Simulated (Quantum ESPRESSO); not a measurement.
# Sb2Se5 (P6/mmm) in Quantum ESPRESSO: projected density of states with PBE

Aim: the projected density of states of Sb2Se5 with PBE.

Everything below comes from runs of Quantum ESPRESSO 7.5. Logs are shortened: lines on timing, memory, paths and dates and some standing lists are left out, and cuts for length are marked.

## 1. The structure

Symmetry: P6/mmm, No. 191, hexagonal system. Conventional cell: a = 5.124 Å, b = 5.124 Å, c = 9.110 Å, α = 90.00°, β = 90.00°, γ = 120.00°. Sb (site symmetry 6mm) is surrounded by 1 Se at 1.88 Å. Se (site symmetry mmm) is surrounded by 6 Se at 2.56 Å. Se (site symmetry 6/mmm) has 2 Sb at 1.88 Å as nearest neighbours. Se (site symmetry 6/mmm) is surrounded by 6 Se at 2.56 Å and 2 Sb at 2.67 Å.

The cell was built by a generator and needn't be a form met in nature.

## 2. Projected density of states, PBE

File pw.in:

```
&CONTROL
  calculation = 'scf'
  prefix = 'pwscf'
  outdir = './tmp'
  pseudo_dir = './pseudo'
  tprnfor = .true.
  tstress = .true.
  disk_io = 'low'
/
&SYSTEM
  ibrav = 0
  nat = 7
  ntyp = 2
  ecutwfc = 45
  ecutrho = 360
  nbnd = 40
  input_dft = 'pbe'
  occupations = 'smearing'
  smearing = 'mv'
  degauss = 0.01469973
/
&ELECTRONS
  conv_thr = 1.4d-09
  electron_maxstep = 120
  mixing_beta = 0.5
/
ATOMIC_SPECIES
Sb   121.7600 sb_lda_v1.4.uspp.F.UPF
Se    78.9710 se_lda_v1.uspp.F.UPF
CELL_PARAMETERS angstrom
   5.1241260700    0.0000000000    0.0000000000
  -2.5620630300    4.4376233500    0.0000000000
   0.0000000000    0.0000000000    9.1101114200
ATOMIC_POSITIONS crystal
Sb     0.0000000000    0.0000000000    0.7067469700
Sb     0.0000000000    0.0000000000    0.2932530300
Se     0.5000000000    0.0000000000    0.0000000000
Se     0.0000000000    0.5000000000    0.0000000000
Se     0.5000000000    0.5000000000    0.0000000000
Se     0.0000000000    0.0000000000    0.5000000000
Se     0.0000000000    0.0000000000    0.0000000000
K_POINTS automatic
6 6 3 0 0 0
```

File nscf.in:

```
&CONTROL
  calculation = 'nscf'
  prefix = 'pwscf'
  outdir = './tmp'
  pseudo_dir = './pseudo'
  disk_io = 'low'
/
&SYSTEM
  ibrav = 0
  nat = 7
  ntyp = 2
  ecutwfc = 45
  ecutrho = 360
  nbnd = 40
  input_dft = 'pbe'
  occupations = 'tetrahedra_opt'
/
&ELECTRONS
  conv_thr = 1d-08
  electron_maxstep = 120
  mixing_beta = 0.5
/
ATOMIC_SPECIES
Sb   121.7600 sb_lda_v1.4.uspp.F.UPF
Se    78.9710 se_lda_v1.uspp.F.UPF
CELL_PARAMETERS angstrom
   5.1241260700    0.0000000000    0.0000000000
  -2.5620630300    4.4376233500    0.0000000000
   0.0000000000    0.0000000000    9.1101114200
ATOMIC_POSITIONS crystal
Sb     0.0000000000    0.0000000000    0.7067469700
Sb     0.0000000000    0.0000000000    0.2932530300
Se     0.5000000000    0.0000000000    0.0000000000
Se     0.0000000000    0.5000000000    0.0000000000
Se     0.5000000000    0.5000000000    0.0000000000
Se     0.0000000000    0.0000000000    0.5000000000
Se     0.0000000000    0.0000000000    0.0000000000
K_POINTS automatic
9 9 5 0 0 0
```

File projwfc.in:

```
&PROJWFC
  prefix = 'pwscf'
  outdir = './tmp'
  filpdos = 'p'
  Emin = -9
  Emax = 16
  DeltaE = 0.05
/
```

Potentials or basis: GBRV 1.5 LDA.

Launch:

```
OMP_NUM_THREADS=1 pw.x -in pw.in > pw.out
OMP_NUM_THREADS=1 pw.x -in nscf.in > nscf.out
OMP_NUM_THREADS=1 projwfc.x -in projwfc.in > projwfc.out
```

pw.out:

```text
This program is part of the open-source Quantum ESPRESSO suite
     for quantum simulation of materials; please cite
         "P. Giannozzi et al., J. Phys.:Condens. Matter 21 395502 (2009);
         "P. Giannozzi et al., J. Phys.:Condens. Matter 29 465901 (2017);
         "P. Giannozzi et al., J. Chem. Phys. 152 154105 (2020);
     in publications or presentations arising from this work. More details at

     IMPORTANT: XC functional enforced from input :
     Exchange-correlation= PBE
                           (   1   4   3   4   0   0   0)
     Any further DFT definition will be discarded
     Please, verify this is what you really want

     Message from routine setup:
     using ibrav=0 with symmetry is DISCOURAGED, use correct ibrav instead

     G-vector sticks info
     --------------------
     sticks:   dense  smooth     PW     G-vecs:    dense   smooth      PW
     Sum        2335    1159    337               161269    57103    8667

     Using Slab Decomposition

     bravais-lattice index     =            0
     lattice parameter (alat)  =       9.6832  a.u.
     unit-cell volume          =    1397.9464 (a.u.)^3
     number of atoms/cell      =            7
     number of atomic types    =            2
     number of electrons       =        60.00
     number of Kohn-Sham states=           40
     kinetic-energy cutoff     =      45.0000  Ry
     charge density cutoff     =     360.0000  Ry
     scf convergence threshold =      1.4E-09
     mixing beta               =       0.5000
     number of iterations used =            8  plain     mixing
     Exchange-correlation= PBE
                           (   1   4   3   4   0   0   0)

     celldm(1)=   9.683195  celldm(2)=   0.000000  celldm(3)=   0.000000
     celldm(4)=   0.000000  celldm(5)=   0.000000  celldm(6)=   0.000000

     crystal axes: (cart. coord. in units of alat)
               a(1) = (   1.000000   0.000000   0.000000 )
               a(2) = (  -0.500000   0.866025   0.000000 )
               a(3) = (   0.000000   0.000000   1.777886 )

     reciprocal axes: (cart. coord. in units 2 pi/alat)
               b(1) = (  1.000000  0.577350 -0.000000 )
               b(2) = (  0.000000  1.154701  0.000000 )
               b(3) = (  0.000000 -0.000000  0.562466 )

     PseudoPot. # 1 for Sb read from file:
     sb_lda_v1.4.uspp.F.UPF
     Pseudo is Ultrasoft + core correction, Zval = 15.0
     Generated by new atomic code, or converted to UPF format
     Using radial grid of  891 points,  6 beta functions with:
                l(1) =   0
                l(2) =   0
                l(3) =   1
                l(4) =   1
                l(5) =   2
                l(6) =   2
     Q(r) pseudized with  8 coefficients,  rinner =    1.350   1.350   1.350
                                                       1.350   1.350

     PseudoPot. # 2 for Se read from file:
     se_lda_v1.uspp.F.UPF
     Pseudo is Ultrasoft + core correction, Zval =  6.0
     Generated by new atomic code, or converted to UPF format
     Using radial grid of  877 points,  6 beta functions with:
                l(1) =   0
                l(2) =   0
                l(3) =   1
                l(4) =   1
                l(5) =   2
                l(6) =   2
     Q(r) pseudized with  8 coefficients,  rinner =    1.300   1.300   1.300
                                                       1.300   1.300

     atomic species   valence    mass     pseudopotential
     Sb               15.00   121.76000     Sb( 1.00)
     Se                6.00    78.97100     Se( 1.00)

     24 Sym. Ops., with inversion, found

   Cartesian axes

     site n.     atom                  positions (alat units)
         1        Sb     tau(   1) = (   0.0000000   0.0000000   1.2565155  )
         2        Sb     tau(   2) = (   0.0000000   0.0000000   0.5213704  )
         3        Se     tau(   3) = (   0.5000000   0.0000000   0.0000000  )
         4        Se     tau(   4) = (  -0.2500000   0.4330127   0.0000000  )
         5        Se     tau(   5) = (   0.2500000   0.4330127   0.0000000  )
         6        Se     tau(   6) = (   0.0000000   0.0000000   0.8889429  )
         7        Se     tau(   7) = (   0.0000000   0.0000000   0.0000000  )

     number of k points=    14  Marzari-Vanderbilt smearing, width (Ry)=  0.0147
                       cart. coord. in units 2pi/alat
        k(    1) = (   0.0000000   0.0000000   0.0000000), wk =   0.0185185
        k(    2) = (   0.0000000   0.0000000   0.1874886), wk =   0.0370370
        k(    3) = (   0.0000000   0.1924501   0.0000000), wk =   0.1111111
        k(    4) = (   0.0000000   0.1924501   0.1874886), wk =   0.2222222
        k(    5) = (   0.0000000   0.3849002   0.0000000), wk =   0.1111111
        k(    6) = (   0.0000000   0.3849002   0.1874886), wk =   0.2222222
        k(    7) = (   0.0000000  -0.5773503   0.0000000), wk =   0.0555556
        k(    8) = (   0.0000000  -0.5773503   0.1874886), wk =   0.1111111
        k(    9) = (   0.1666667   0.2886751   0.0000000), wk =   0.1111111
        k(   10) = (   0.1666667   0.2886751   0.1874886), wk =   0.2222222
        k(   11) = (   0.1666667   0.4811252   0.0000000), wk =   0.2222222
        k(   12) = (   0.1666667   0.4811252   0.1874886), wk =   0.4444444
        k(   13) = (   0.3333333   0.5773503   0.0000000), wk =   0.0370370
        k(   14) = (   0.3333333   0.5773503   0.1874886), wk =   0.0740741

     Dense  grid:   161269 G-vectors     FFT dimensions: (  60,  60, 108)

     Smooth grid:    57103 G-vectors     FFT dimensions: (  45,  45,  75)

     Check: negative core charge=   -0.000001

     Initial potential from superposition of free atoms

     starting charge      57.9997, renormalised to      60.0000
     Starting wfcs are   38 randomized atomic wfcs +    2 random wfcs

     Self-consistent Calculation

     iteration #  1     ecut=    45.00 Ry     beta= 0.50
     Davidson diagonalization with overlap
     ethr =  1.00E-02,  avg # of iterations =  8.2

     total energy              =    -586.12416860 Ry
     estimated scf accuracy    <       2.09715082 Ry

     iteration #  2     ecut=    45.00 Ry     beta= 0.50
     Davidson diagonalization with overlap
     ethr =  3.50E-03,  avg # of iterations =  4.9
[... 43 lines left out ...]
     total energy              =    -587.11371992 Ry
     estimated scf accuracy    <       0.00003343 Ry

     iteration #  9     ecut=    45.00 Ry     beta= 0.50
     Davidson diagonalization with overlap
     ethr =  5.57E-08,  avg # of iterations =  2.0
     Minimization algorithm failed to find Fermi energy: reverting to bisection
     Possible cause: smearing is larger than the electronic band-gap.

     total energy              =    -587.11372333 Ry
     estimated scf accuracy    <       0.00000175 Ry

     iteration # 10     ecut=    45.00 Ry     beta= 0.50
     Davidson diagonalization with overlap
     ethr =  2.92E-09,  avg # of iterations =  4.6

     total energy              =    -587.11372512 Ry
     estimated scf accuracy    <       0.00000008 Ry

     iteration # 11     ecut=    45.00 Ry     beta= 0.50
     Davidson diagonalization with overlap
     ethr =  1.39E-10,  avg # of iterations =  3.9

     total energy              =    -587.11372515 Ry
     estimated scf accuracy    <          4.3E-09 Ry

     iteration # 12     ecut=    45.00 Ry     beta= 0.50
     Davidson diagonalization with overlap
     ethr =  7.12E-12,  avg # of iterations =  5.3

     End of self-consistent calculation

          k = 0.0000 0.0000 0.0000 (  7123 PWs)   bands (ev):

   -23.9608 -23.9020 -23.3247 -23.3247 -23.2947 -23.2947 -22.9289 -22.9289
   -22.9288 -22.9288 -12.1258 -11.0968  -6.6592  -5.8879  -5.8879  -5.8065
    -2.8847  -2.8847  -2.5441  -1.4251   0.0805   1.0020   1.0020   2.8639
     5.1883   5.1883   5.3006   5.3006   6.6816   8.1575   8.1575   8.4454
     8.4725   8.7134   8.7134  10.3707  11.0010  11.0010  11.1276  11.4700

          k = 0.0000 0.0000 0.1875 (  7135 PWs)   bands (ev):
[... 33 lines left out ...]
   -23.9602 -23.9025 -23.3247 -23.3246 -23.2950 -23.2949 -22.9289 -22.9288
   -22.9286 -22.9285 -11.3318 -11.0826  -8.9275  -6.8779  -6.5273  -5.6240
    -1.9628  -0.7937  -0.7043   0.6034   0.9005   1.4423   1.7777   2.3200
     3.9230   4.2917   4.4452   4.5741   5.0449   5.3483   5.7539   8.0064
     8.2298   8.3218   9.1544   9.7413  10.9818  11.2682  11.5671  12.5267

          k = 0.0000-0.5774 0.0000 (  7152 PWs)   bands (ev):

   -23.9608 -23.9018 -23.3249 -23.3248 -23.2950 -23.2948 -22.9289 -22.9288
   -22.9286 -22.9284 -11.0873 -10.5312 -10.0703  -7.0041  -6.6782  -5.7392
    -0.8443   0.0455   0.3525   0.5775   0.7557   0.9667   1.5663   2.7046
     2.9048   3.8519   4.1003   4.7531   4.8364   5.4766   6.2799   6.9889
     7.1863   8.2196   9.5607   9.9473  10.2462  10.7491  12.2040  12.3199

          k = 0.0000-0.5774 0.1875 (  7116 PWs)   bands (ev):

   -23.9601 -23.9025 -23.3247 -23.3247 -23.2950 -23.2949 -22.9288 -22.9287
   -22.9286 -22.9285 -11.0824 -10.5412 -10.0703  -7.0175  -6.6780  -5.6139
    -1.8341   0.3887   0.4692   0.5226   0.8891   1.8400   2.0132   2.6650
     2.9048   3.7339   4.4317   4.6393   4.8211   5.0294   5.3092   5.7299
     7.9611   8.4835   9.7462   9.9293  10.2462  11.4845  12.1379  12.6650

          k = 0.1667 0.2887 0.0000 (  7135 PWs)   bands (ev):

   -23.9608 -23.9019 -23.3248 -23.3248 -23.2949 -23.2948 -22.9289 -22.9287
   -22.9287 -22.9286 -11.5308 -11.0799  -8.1891  -7.7358  -5.7647  -5.6304
    -2.1442  -1.1120  -0.1963   0.3174   0.3771   0.7913   0.9352   2.1853
     3.6183   4.1645   4.8155   5.7552   5.8425   6.9650   7.2184   7.2580
     7.6534   8.2652   9.3322   9.7964  10.7056  10.7611  11.1602  12.1777
[... 35 lines left out ...]
   -23.9600 -23.9024 -23.3247 -23.3247 -23.2950 -23.2950 -22.9287 -22.9287
   -22.9285 -22.9285 -11.0790 -10.1336  -9.4711  -9.4711  -5.6434  -4.7720
    -1.7722  -0.2608  -0.2608   0.6399   0.6399   1.9855   2.3443   2.3443
     4.3321   4.3563   4.3563   4.9493   5.1665   5.1665   5.9480   6.7942
     6.7942   7.0322   8.1065   8.1065  10.9128  10.9128  12.5503  12.5513

     the Fermi energy is     5.9123 ev

!    total energy              =    -587.11372515 Ry
     estimated scf accuracy    <          2.1E-10 Ry
     smearing contrib. (-TS)   =       0.00349435 Ry
     internal energy E=F+TS    =    -587.11721951 Ry

     The total energy is F=E-TS. E is the sum of the following terms:
     one-electron contribution =    -281.09546055 Ry
     hartree contribution      =     167.58067833 Ry
     xc contribution           =    -237.82046607 Ry
     ewald contribution        =    -235.78197121 Ry

     convergence has been achieved in  12 iterations

     Forces acting on atoms (cartesian axes, Ry/au):

     atom    1 type  1   force =     0.00000000    0.00000000    0.90652910
     atom    2 type  1   force =     0.00000000    0.00000000   -0.90652910
     atom    3 type  2   force =     0.00000000    0.00000000   -0.00000000
     atom    4 type  2   force =    -0.00000000    0.00000000    0.00000000
     atom    5 type  2   force =     0.00000000   -0.00000000   -0.00000000
     atom    6 type  2   force =    -0.00000000   -0.00000000    0.00000000
     atom    7 type  2   force =     0.00000000    0.00000000   -0.00000000

     Total force =     1.282026     Total SCF correction =     0.000100

     Computing stress (Cartesian axis) and pressure

          total   stress  (Ry/bohr**3)                   (kbar)     P=      374.42
   0.00098182  -0.00000000   0.00000000          144.43       -0.00        0.00
  -0.00000000   0.00098182   0.00000000           -0.00      144.43        0.00
   0.00000000   0.00000000   0.00567215            0.00        0.00      834.40

=------------------------------------------------------------------------------=
   JOB DONE.
=------------------------------------------------------------------------------=
```

It took 4.6 min on 1 thread of AMD EPYC 9R14 (Zen 4), shared host; peak memory 0.68 GiB.

Results:

- Free energy: -7988.0892 eV
- Pressure: 37.4 GPa
- Largest force: 23.308 eV/Å
- Band gap on the k mesh: none (metal or under the smearing width)

Forces on the atoms (eV/Å):
```
Sb    0.000   0.000  23.308
Sb    0.000   0.000 -23.308
Se    0.000   0.000   0.000
Se    0.000   0.000   0.000
Se    0.000   0.000   0.000
Se    0.000   0.000   0.000
Se    0.000   0.000   0.000
```

States per cell in windows of 1 eV (zero at the Fermi level; states under -8 eV left out):
```csv
from (eV),total,Se#3 p wfc2,Se#4 p wfc2,Se#5 p wfc2,Sb#1 p wfc3,Sb#2 p wfc3,Se#7 p wfc2
-8.0,2.45,0.31,0.31,0.31,0.15,0.15,0.75
-7.0,1.50,0.26,0.26,0.26,0.04,0.04,0.34
-6.0,5.50,0.24,0.24,0.24,0.54,0.54,0.23
-5.0,2.51,0.42,0.42,0.42,0.12,0.12,0.23
-4.0,3.10,0.56,0.56,0.56,0.20,0.20,0.37
-3.0,2.14,0.50,0.50,0.50,0.07,0.07,0.18
-2.0,3.99,0.68,0.68,0.68,0.49,0.49,0.40
-1.0,5.29,0.60,0.60,0.60,1.29,1.29,0.43
0.0,2.41,0.32,0.32,0.32,0.16,0.16,0.57
1.0,3.21,0.31,0.31,0.31,0.61,0.61,0.30
2.0,3.75,0.37,0.37,0.37,0.73,0.73,0.33
3.0,2.20,0.23,0.23,0.23,0.03,0.03,0.22
4.0,2.86,0.17,0.17,0.17,0.11,0.11,0.12
5.0,4.42,0.11,0.11,0.11,0.21,0.21,0.12
```

Caveat: the potentials were made for another functional, which shifts forces and pressure; the pressure on the cell as given is tens of GPa. The run has no spin-orbit coupling, so splittings on Sb are missing.

## 3. The reference run

An earlier run on the cell as given: functional PBE; potentials or basis SSSP 1.3 efficiency PBE; cutoff 748 eV; density cutoff 5987 eV; k mesh 6 × 6 × 3; occupations fermi-dirac, width 0.05 eV; no spin polarisation.

- Pressure: 37.9 GPa
- Largest force: 23.451 eV/Å
- Band gap on the k mesh: none (metal or under the smearing width)
